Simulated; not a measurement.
**A bilayer of two TePdSe sheets of the 1H type, the upper one turned by 180 degrees about the normal: two sheets slid over each other**

Method: DFT PBE+D3(BJ), scalar-relativistic, plane waves, PAW.

**1. The structure to begin with**

Symmetry: P3m1, No. 156, trigonal system. Conventional cell: a = 3.473 Å, b = 3.473 Å, c = 32.000 Å, α = 90.00°, β = 90.00°, γ = 120.00°. Pd (site symmetry 3m) is surrounded by 3 Te at 2.58 Å and 3 Se at 2.58 Å. Around Se (site symmetry 3m) lie 3 Pd at 2.58 Å. Around Te (site symmetry 3m) lie 3 Pd at 2.58 Å.

Coordinates:

```cif
data_structure
_symmetry_space_group_name_H-M 'P3m1'
_symmetry_Int_Tables_number 156
_cell_length_a 3.4731
_cell_length_b 3.4731
_cell_length_c 32.0000
_cell_angle_alpha 90.000
_cell_angle_beta 90.000
_cell_angle_gamma 120.000
_cell_volume 334.28
loop_
_atom_site_label
_atom_site_type_symbol
_atom_site_symmetry_multiplicity
_atom_site_Wyckoff_symbol
_atom_site_fract_x
_atom_site_fract_y
_atom_site_fract_z
_atom_site_occupancy
Pd1 Pd 1 a 0.00000 0.00000 0.50000 1
Se1 Se 1 b 0.33333 0.66667 0.55095 1
Te1 Te 1 b 0.33333 0.66667 0.44905 1
```

**8. Setting up the map**

Atoms count from 1 in the order of the input.

The upper layer of a bilayer is slid over the lower one; relaxed at each slide: nothing; the origin of the map has Te6 above Se2; the distance between the facing planes is held at 3.32 Å.

- slide of the upper layer along the first cell vector, from Te6 above Se2: 6 values from 0.000 to 0.833, periodic
- slide of the upper layer along the second cell vector, from Te6 above Se2: 6 values from 0.000 to 0.833, periodic

Nothing else is relaxed. Points are written as (first, second).

The two vectors of the plane (Å): (3.684, 0.000, 0.000); (-1.842, 3.190, 0.000).

(The set-up runs are not shown.)

**9. Point (0/6, 0/6) of the map's two axes**

input.yaml

```yaml
crystal:
  lattice:
    - [3.6840129341, 0.0, 0.0]
    - [-1.842006467, 3.1904487888, 0.0]
    - [0.0, 0.0, 23.6296283445]
  atoms:
    - { symbol: Pd, position: [0.0, 0.0, 0.2601886533] }
    - { symbol: Se, position: [0.3333333333, 0.6666666667, 0.320141056] }
    - { symbol: Te, position: [0.3333333333, 0.6666666667, 0.1904388818] }
    - { symbol: Pd, position: [0.6666666667, 1.3333333333, 0.5303924025] }
    - { symbol: Se, position: [0.3333333333, 0.6666666667, 0.5903448053] }
    - { symbol: Te, position: [0.3333333333, 0.6666666667, 0.4606426311] }
basis:
  ecutwfc: 420
kpoints:
  mp_grid: { grid: [9, 9, 1] }
hamiltonian:
  xc: pbe
  dispersion: d3bj
scf:
  occupations: { method: gaussian, width: 0.1 }
output:
  forces: true
  eigenvalues: true
efield:
  axis: 3
  dipole_correction: true
  ramp_width: 0.04
```

Launch:

```
> dft run input.yaml --threads 1 --pin off --max-ram 3072MiB --backend cpu --events-out ev --progress --plain --runs-dir out
```

What time and memory should one allow on 1 thread of Intel Xeon Platinum 8259CL at 2.50GHz (Skylake/Cascade Lake), shared host?

About 15 s, with a peak of 0.59 GiB.
